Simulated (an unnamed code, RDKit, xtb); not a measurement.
# C4H5ClF2O2: ranking a sample of isomers, part 2 of 2

A sample of isomers of C4H5ClF2O2 is drawn. Aim: find which of them has the lowest free energy at 298.15 K, then its properties. The sample is small against all isomers, and the most stable one of this formula need not be in it.

xtb, the unnamed code and PySCF; isolated molecules.

### 10 c095b at MP2/def2-TZVPP

Input file input.yaml:

```yaml
crystal:
  periodic: [false, false, false]
  atoms:
    - {symbol: C, position_ang: [2.503992, -0.939325, 0.742016]}
    - {symbol: C, position_ang: [0.142071, -0.881652, 0.545125]}
    - {symbol: C, position_ang: [-0.245876, 0.502125, 1.061184]}
    - {symbol: C, position_ang: [-1.687796, 0.605045, 1.518022]}
    - {symbol: Cl, position_ang: [-2.051828, -0.486531, 2.906233]}
    - {symbol: F, position_ang: [-2.532047, 0.292286, 0.513188]}
    - {symbol: F, position_ang: [-1.966546, 1.864303, 1.894167]}
    - {symbol: O, position_ang: [2.469437, -1.016443, 1.939084]}
    - {symbol: O, position_ang: [1.439252, -0.850171, -0.069567]}
    - {symbol: H, position_ang: [3.427844, -0.931595, 0.126110]}
    - {symbol: H, position_ang: [-0.546667, -1.207395, -0.245315]}
    - {symbol: H, position_ang: [0.136056, -1.614876, 1.363729]}
    - {symbol: H, position_ang: [0.401481, 0.793786, 1.900078]}
    - {symbol: H, position_ang: [-0.125927, 1.245494, 0.255810]}
basis:
  gaussian:
    orbitals: def2-TZVPP
correlation:
  method: mp2
  frozen_orbitals: {H: 0, O: 1, Cl: 5, C: 1, F: 1}
```

The run is started by

```console
$ dft run input.yaml --threads 4 --pin off --max-ram 7830MiB --events-out events.jsonl --progress --plain --runs-dir runs
```

The program printed:

```text
Warning: RAYON_NUM_THREADS=4 ignored (pool sized by the plan → 4); use --threads N
Functional definition: HF
  name "HF"
  exchange = exact_x
  correlation = 0
2249 factors; integrals over basis functions are off by at most 1.7e-3 eV
mean field evaluation 1: about -26189.8094 eV, gradient 5.6e1 eV
mean field evaluation 2: about -26190.2774 eV, gradient 5.6e1 eV
mean field evaluation 4: about -26196.7090 eV, gradient 5.8e0 eV
mean field evaluation 8: about -26196.8348 eV, gradient 6.8e-1 eV
mean field evaluation 16: about -26196.8372 eV, gradient 5.4e-6 eV
mean field -26196.83718637 eV, -962.7160097450 hartree, gradient 5.4e-6 eV, S^2 0.000000; 0 other end points of the search recorded, 0 dependent functions left out
13 core orbitals not correlated: weight in the atoms' cores, before any rotation towards them, 1.000 or more for the frozen orbitals, at most 0.000 for the correlated occupied ones
reference -26196.83718637 eV, -962.7160097450 hartree; 27, 27 occupied and 320, 320 virtual orbitals, 2249 factors
second order -49.02980182 eV of doubles, -0.00000000 eV of singles
Total energy: -26245.86698819 eV, -964.5178217282 hartree
```

It took 13 s on 4 threads of Arm Neoverse V1, shared host; peak memory 1.4 GiB.

### 11 c888c at CCSD(T)/def2-SVP

Input file input.yaml:

```yaml
crystal:
  periodic: [false, false, false]
  atoms:
    - {symbol: C, position_ang: [0.635986, -0.460138, -3.088580]}
    - {symbol: C, position_ang: [-0.212096, -1.177800, -2.353439]}
    - {symbol: C, position_ang: [0.442559, -1.411645, -0.096255]}
    - {symbol: C, position_ang: [-0.417785, 0.076823, 1.529914]}
    - {symbol: Cl, position_ang: [-1.921724, -1.260661, -2.681358]}
    - {symbol: F, position_ang: [0.653986, -2.429267, 0.758810]}
    - {symbol: F, position_ang: [1.616934, -0.715164, -0.141627]}
    - {symbol: O, position_ang: [0.181282, -1.981987, -1.315342]}
    - {symbol: O, position_ang: [-0.571330, -0.616550, 0.290944]}
    - {symbol: H, position_ang: [0.279583, 0.135682, -3.927882]}
    - {symbol: H, position_ang: [1.698778, -0.470528, -2.844619]}
    - {symbol: H, position_ang: [-0.250147, -0.632274, 2.355394]}
    - {symbol: H, position_ang: [-1.358239, 0.616309, 1.693968]}
    - {symbol: H, position_ang: [0.417903, 0.791267, 1.478540]}
basis:
  gaussian:
    orbitals: def2-SVP
correlation:
  method: ccsd_t
  frozen_orbitals: {H: 0, O: 1, Cl: 5, C: 1, F: 1}
```

The run is started by

```console
$ dft run input.yaml --threads 4 --pin off --max-ram 7830MiB --events-out events.jsonl --progress --plain --runs-dir runs
```

The program printed, shortened:

```text
Warning: RAYON_NUM_THREADS=4 ignored (pool sized by the plan → 4); use --threads N
Functional definition: HF
  name "HF"
[...]
1525 factors; integrals over basis functions are off by at most 1.5e-3 eV
[...]
mean field -26175.13851276 eV, -961.9185981980 hartree, gradient 1.0e-6 eV, S^2 0.000000; 0 other end points of the search recorded, 0 dependent functions left out; unrestricted orbitals would lower it
13 core orbitals not correlated: weight in the atoms' cores, before any rotation towards them, 1.000 or more for the frozen orbitals, at most 0.000 for the correlated occupied ones
reference -26175.13851276 eV, -961.9185981980 hartree; 27, 27 occupied and 115, 115 virtual orbitals, 1525 factors
second order -37.93863072 eV of doubles, -0.00000000 eV of singles
cycle   1  -38.35110734 eV  change   -4.1e-1 eV  update   1.3e-1
[...]
cycle   9  -39.45000558 eV  change   -3.7e-6 eV  update   1.8e-5
perturbative correction -1.08501529 eV, -0.0398735764 hartree
Total energy: -26215.67353363 eV, -963.4082327392 hartree
```

Wall time 70 s (4 threads of Arm Neoverse V1, shared host); peak memory 1.7 GiB.

For c888c, c022a the log finds that unrestricted Hartree-Fock orbitals lie lower, a sign to watch the closed-shell reference there.

### 12 Putting it together

Energies in kcal/mol from c095b; G adds the thermal terms to the CCSD(T)/def2-SVP + MP2/def2-TZVPP - MP2/def2-SVP energy. The columns left of the relaxed level are at the tight-binding geometries.

| label | SMILES | spin | GFN2-xTB | HF/STO-3G | r2SCAN-D4/def2-SVP | B3LYP/def2-SVP | HF/def2-SVP | MP2/def2-SVP | CCSD(T)/def2-SVP + MP2/def2-TZVPP - MP2/def2-SVP | G | share at equilibrium | T1 |
| --- | --- | --- | --- | --- | --- | --- | --- | --- | --- | --- | --- | --- |
| c095b | O=COCCC(F)(F)Cl | singlet | 0.0 | 0.0 | 0.0 | 0.0 | 0.0 | 0.0 | 0.0 | 0.0 | 100.0 % | 0.013 |
| c888c | C=C(Cl)OC(F)(F)OC | singlet | 2.9 | 18.5 | 24.6 | 22.5 | 20.4 | 25.7 | 23.5 | 22.0 | < 0.1 % | 0.011 |
| c022a | C=C(Cl)OC(F)(F)CO | singlet | 17.3 | 28.8 | 28.4 | 27.0 | 26.4 | 29.5 | 24.7 | 23.4 | < 0.1 % | 0.011 |

Lowest found: c095b, `O=COCCC(F)(F)Cl`, a singlet. Bond lengths: C2–C3 1.527 Å, C3–C4 1.516 Å, C4–Cl5 1.803 Å, C4–F6 1.349 Å, C4–F7 1.343 Å, C1–O8 1.200 Å, C1–O9 1.342 Å, C2–O9 1.436 Å, C1–H10 1.110 Å, C2–H11 1.098 Å, C2–H12 1.099 Å, C3–H13 1.099 Å, C3–H14 1.103 Å. Some angles: C2–C3–C4 113.9°, C3–C2–O9 110.8°, C3–C4–Cl5 112.5°, C3–C4–F6 110.8°, C3–C4–F7 110.2°, Cl5–C4–F6 107.9°, Cl5–C4–F7 108.1°, F6–C4–F7 107.2°, O8–C1–O9 125.8°, C1–O9–C2 117.2°.

```xyz
14

C     2.5040   -0.9393    0.7420
C     0.1421   -0.8817    0.5451
C    -0.2459    0.5021    1.0612
C    -1.6878    0.6050    1.5180
Cl   -2.0518   -0.4865    2.9062
F    -2.5320    0.2923    0.5132
F    -1.9665    1.8643    1.8942
O     2.4694   -1.0164    1.9391
O     1.4393   -0.8502   -0.0696
H     3.4278   -0.9316    0.1261
H    -0.5467   -1.2074   -0.2453
H     0.1361   -1.6149    1.3637
H     0.4015    0.7938    1.9001
H    -0.1259    1.2455    0.2558
```

### 13 What came out

This closing draws on all 2 parts.

| quantity | value |
| --- | --- |
| lowest structure found | O=COCCC(F)(F)Cl, singlet |
| next finalist | C=C(Cl)OC(F)(F)OC, singlet, 22.0 kcal/mol higher in G |
| share at equilibrium, among the finalists | 100.0 % |
| funnel | 24 starts, 23 minima at GFN2-xTB, 14 screening runs, 3 relaxed, 3 ranked |

In words: `O=COCCC(F)(F)Cl` comes out lowest. The margin of 22.0 kcal/mol over the next finalist is beyond the usual error of the last level; it says nothing of structures that weren't ranked. GFN2-xTB, HF/STO-3G, r2SCAN-D4/def2-SVP, B3LYP/def2-SVP, HF/def2-SVP and MP2/def2-SVP already put its bonding pattern lowest among the structures in one piece. 11 minima inside the window were never screened. Lowest found is not proven lowest: the search is finite, and each finalist counts with one conformer. Only 6 drawn patterns were tried, so whole families of isomers are missing, and the result ranks this sample alone.
